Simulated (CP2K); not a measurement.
# SiN2H4Cl (SMILES N[Si](N)Cl) at PM3

Aim: the energy change on altering one bond length of SiN2H4Cl at PM3, from 2 runs. 

The results are computed with CP2K 2026.2.

1 further run of the same task is left out (set aside as unsound or not needed).

## Step 1: The molecule

SiN2H4Cl: 8 atoms, total charge 0, spin state doublet. SMILES: `N[Si](N)Cl`. The shape is that of a GFN2-xTB optimisation. This is one conformer, not always the lowest.

Bond lengths: N1–Si2 1.729 Å, Si2–N3 1.720 Å, Si2–Cl4 2.063 Å, N1–H5 1.007 Å, N1–H6 1.007 Å, N3–H7 1.012 Å, N3–H8 1.007 Å. Angles: N1–Si2–N3 104.1°, N1–Si2–Cl4 104.5°, N3–Si2–Cl4 115.9°, Si2–N1–H5 118.9°, Si2–N1–H6 118.0°, Si2–N3–H7 117.9°, Si2–N3–H8 119.4°, H5–N1–H6 110.7°, H7–N3–H8 110.5°.

## Step 2: Energy and forces at PM3

The input, qs.inp:

```
&GLOBAL
 PROJECT_NAME qs
 RUN_TYPE ENERGY_FORCE
 PRINT_LEVEL MEDIUM
&END GLOBAL
&FORCE_EVAL
 METHOD QS
 &DFT
  MULTIPLICITY 2
  LSD T
  &QS
   METHOD PM3
   EPS_DEFAULT 1.0E-10
   &SE
    &COULOMB
     CUTOFF [angstrom] 50
     RC_RANGE [angstrom] 0
    &END COULOMB
    &EXCHANGE
     CUTOFF [angstrom] 50
     RC_RANGE [angstrom] 0
    &END EXCHANGE
   &END SE
  &END QS
  &POISSON
   PERIODIC NONE
   POISSON_SOLVER ANALYTIC
  &END POISSON
  &SCF
   SCF_GUESS ATOMIC
   EPS_SCF 1.0E-06
   MAX_SCF 30
   &OT
    MINIMIZER DIIS
    PRECONDITIONER FULL_SINGLE_INVERSE
   &END OT
   &OUTER_SCF
    EPS_SCF 1.0E-06
    MAX_SCF 8
   &END OUTER_SCF
  &END SCF
  &PRINT
   &MOMENTS
    PERIODIC F
    REFERENCE COM
    MAX_MOMENT 1
   &END MOMENTS
   &MO_CUBES
    NLUMO 1
    NHOMO -1
    WRITE_CUBE F
   &END MO_CUBES
   &HIRSHFELD OFF
   &END HIRSHFELD
  &END PRINT
 &END DFT
 &SUBSYS
  &CELL
   ABC 10.6 11.7 11.1
   PERIODIC NONE
  &END CELL
  &COORD
   UNIT bohr
   N     -0.7677957     2.4376522    -0.4971680
   Si    -1.2576316    -0.7613329    -0.0465817
   N      1.3563131    -1.7347119     1.6232747
   Cl    -1.6149599    -2.2099591    -3.6491934
   H     -1.8984378     3.3801342    -1.7041172
   H     -0.3765468     3.5051963     1.0282567
   H      3.0635673    -1.0637646     1.0821706
   H      1.4955104    -3.5532331     2.1633585
  &END COORD
  &TOPOLOGY
   &CENTER_COORDINATES
   &END CENTER_COORDINATES
  &END TOPOLOGY
 &END SUBSYS
 &PRINT
  &FORCES ON
  &END FORCES
 &END PRINT
&END FORCE_EVAL
```

Started as:

```sh
$ OMP_NUM_THREADS=1 cp2k.psmp qs.inp > qs.out
```

Log, cut to the lines that bear on the results:

```text
CP2K| version string:                                       CP2K version 2026.2
[...]
 GLOBAL| Method name                                                        CP2K
[...]
 GLOBAL| Run type                                                   ENERGY_FORCE
[...]
                             - Atoms:                                          8
[...]
                             - Spherical basis functions:                     20
[...]
 Number of electrons:                                                         13
[...]
     1 OT DIIS     0.80E-01    0.0     0.21777324       -24.2476966757 -2.42E+01
[...]
     4 OT DIIS     0.80E-01    0.0     0.00000076       -28.5818629904 -2.56E-10
  *** SCF run converged in     4 steps ***
  Core-core repulsion energy [eV]:                           1314.70394320603805
  Core Hamiltonian energy [eV]:                             -1198.76746041756087
  Two-electron integral energy [eV]:                        -1787.37705591109102
  Electronic energy [eV]:                                   -2092.45598837310672
  Total energy [eV]:                                         -777.75204516706845
  Atomic reference energy [eV]:                               775.29906947032543
  Heat of formation [kcal/mol]:                               -56.56696786701681
[...]
 SE_DIPOLE| Moment [Debye]         -0.79669068      -1.62214446      -2.21219709
 SE_DIPOLE| Derivative [a.u.]       0.00000000       0.00000000       0.00000000
 *** WARNING in qs_scf_post_se.F:140 :: Printing of MO cube files not ***
 *** implemented for Semi-Empirical method.                           ***
 ENERGY| Total FORCE_EVAL ( QS ) energy [hartree]            -28.581862990500532
 FORCES| Atomic forces [hartree/bohr]
 FORCES|   Atom     x               y               z               |f|
 FORCES|      1 -7.61051561E-03  2.36788065E-02 -1.96228079E-03   2.49490756E-02
 FORCES|      2 -1.22496910E-02 -4.24323564E-03 -7.78462078E-03   1.51215177E-02
 FORCES|      3  2.17286354E-02 -1.48233539E-02  8.93544331E-03   2.77796250E-02
 FORCES|      4 -8.92442452E-04 -2.62930732E-03 -1.12669516E-03   2.99652340E-03
 FORCES|      5  5.36445777E-03 -1.80873518E-03  6.05475298E-03   8.28908703E-03
 FORCES|      6 -1.82307366E-03 -1.35351059E-03 -7.18669175E-03   7.53685125E-03
 FORCES|      7 -6.19953853E-03 -6.11565067E-03  4.94662908E-03   1.00152184E-02
 FORCES|      8  1.68216806E-03  7.29498674E-03 -1.87653690E-03   7.71802511E-03
 FORCES| Sum    -2.63677968E-16  1.66533454E-16  3.88578059E-16
 FORCES| Total atomic force                                       4.98249305E-16
[...]
```

Run time: 0.91 s. Hardware: 1 thread of Arm Neoverse V2, shared host.

## Step 3: The distorted shape

The input, molecule.inp:

```
&GLOBAL
  PROJECT molecule
  RUN_TYPE ENERGY_FORCE
  PRINT_LEVEL MEDIUM
&END GLOBAL

&FORCE_EVAL
  METHOD QUICKSTEP
  &DFT
    MULTIPLICITY 2
    LSD T
    &QS
      METHOD PM3
      EPS_DEFAULT 1.0E-10
      &SE
        &COULOMB
          CUTOFF [angstrom] 50
          RC_RANGE [angstrom] 0
        &END COULOMB
        &EXCHANGE
          CUTOFF [angstrom] 50
          RC_RANGE [angstrom] 0
        &END EXCHANGE
      &END SE
    &END QS
    &POISSON
      PERIODIC NONE
      POISSON_SOLVER ANALYTIC
    &END POISSON
    &SCF
      SCF_GUESS ATOMIC
      EPS_SCF 1.0E-06
      MAX_SCF 30
      &OT
        MINIMIZER DIIS
        PRECONDITIONER FULL_SINGLE_INVERSE
      &END OT
      &OUTER_SCF
        EPS_SCF 1.0E-06
        MAX_SCF 8
      &END OUTER_SCF
    &END SCF
    &PRINT
      &MOMENTS
        PERIODIC F
        REFERENCE COM
        MAX_MOMENT 1
      &END MOMENTS
      &MO_CUBES
        NLUMO 1
        NHOMO -1
        WRITE_CUBE F
      &END MO_CUBES
      &HIRSHFELD OFF
      &END HIRSHFELD
    &END PRINT
  &END DFT
  &SUBSYS
    &CELL
      ABC 10.6 11.7 11.1
      PERIODIC NONE
    &END CELL
    &COORD
      UNIT bohr
      N     -0.8808202     2.5318683    -0.6178214
      Si    -1.3706562    -0.6671168    -0.1672351
      N      1.2432886    -1.6404958     1.5026214
      Cl    -1.7279845    -2.1157430    -3.7698468
      H     -1.8984378     3.3801342    -1.7041172
      H     -0.4895713     3.5994124     0.9076033
      H      2.9505428    -0.9695486     0.9615172
      H      1.3824858    -3.4590171     2.0427051
    &END COORD
    &TOPOLOGY
      &CENTER_COORDINATES
      &END CENTER_COORDINATES
    &END TOPOLOGY
  &END SUBSYS
  &PRINT
    &FORCES ON
    &END FORCES
  &END PRINT
&END FORCE_EVAL
```

Started as:

```sh
$ OMP_NUM_THREADS=1 cp2k.psmp -i molecule.inp > molecule.out 2>&1
```

Log, cut to the lines that bear on the results:

```text
CP2K| version string:                                       CP2K version 2026.2
[...]
 GLOBAL| Method name                                                        CP2K
[...]
 GLOBAL| Run type                                                   ENERGY_FORCE
[...]
                             - Atoms:                                          8
[...]
                             - Spherical basis functions:                     20
[...]
 Number of electrons:                                                         13
[...]
     1 OT DIIS     0.80E-01    0.0     0.21816393       -24.2145273225 -2.42E+01
[...]
     1 OT DIIS     0.80E-01    0.0     0.00000091       -28.5745116568 -3.10E-10
  *** SCF run converged in     1 steps ***
  Core-core repulsion energy [eV]:                           1319.91740791803704
  Core Hamiltonian energy [eV]:                             -1199.14012813494719
  Two-electron integral energy [eV]:                        -1796.65856998245044
  Electronic energy [eV]:                                   -2097.46941312617264
  Total energy [eV]:                                         -777.55200520813537
  Atomic reference energy [eV]:                               775.29906947032543
  Heat of formation [kcal/mol]:                               -51.95393646026020
[...]
 *** WARNING in qs_scf_post_se.F:140 :: Printing of MO cube files not ***
 *** implemented for Semi-Empirical method.                           ***
 ENERGY| Total FORCE_EVAL ( QS ) energy [hartree]            -28.574511656879928
 FORCES| Atomic forces [hartree/bohr]
 FORCES|   Atom     x               y               z               |f|
 FORCES|      1  4.70858717E-02 -2.19459699E-02  5.67699111E-02   7.69514634E-02
 FORCES|      2 -1.17567155E-02 -6.99233137E-03 -6.49496660E-03   1.51425774E-02
 FORCES|      3  2.16964403E-02 -1.49515795E-02  8.96506760E-03   2.78326730E-02
 FORCES|      4 -8.54844913E-04 -2.68426491E-03 -1.20779100E-03   3.06509331E-03
 FORCES|      5 -5.30326598E-02  4.67191779E-02 -5.94571106E-02   9.23595831E-02
 FORCES|      6  1.33877421E-03 -1.31723921E-03 -1.65942218E-03   2.50621577E-03
 FORCES|      7 -6.18901083E-03 -6.13527364E-03  4.94132774E-03   1.00180915E-02
 FORCES|      8  1.71214488E-03  7.30748070E-03 -1.85701601E-03   7.73170245E-03
 FORCES| Sum    -4.44089210E-16  3.12250226E-16  4.85722573E-16
 FORCES| Total atomic force                                       7.28451679E-16
[...]
```

Wall time 0.89 s (1 thread of Arm Neoverse V2, shared host).

## Step 4: Outcome

At PM3:

| quantity | value |
| --- | --- |
| first shape: total energy | -28.58186 Eh |
| first shape: dipole moment | 2.86 D |
| first shape: heat of formation at this unrelaxed shape | -56.6 kcal/mol |
| first shape: largest force on an atom | 1.428 eV/Å |
| distorted shape: total energy | -28.57451 Eh |
| distorted shape: dipole moment | 2.87 D |
| distorted shape: heat of formation at this unrelaxed shape | -52.0 kcal/mol |
| distorted shape: largest force on an atom | 4.749 eV/Å |
| energy change with the N1–H5 bond shortened from 1.007 to 0.907 Å | 0.200 eV |

What this shows: With the N1–H5 bond shortened from 1.007 to 0.907 Å the energy rises by 0.20 eV (19.3 kJ/mol). The first shape isn't relaxed at this level, so the change isn't measured from a minimum. The largest force (first shape) is 1.43 eV/Å: the shape isn't a stationary point for this species at this level.
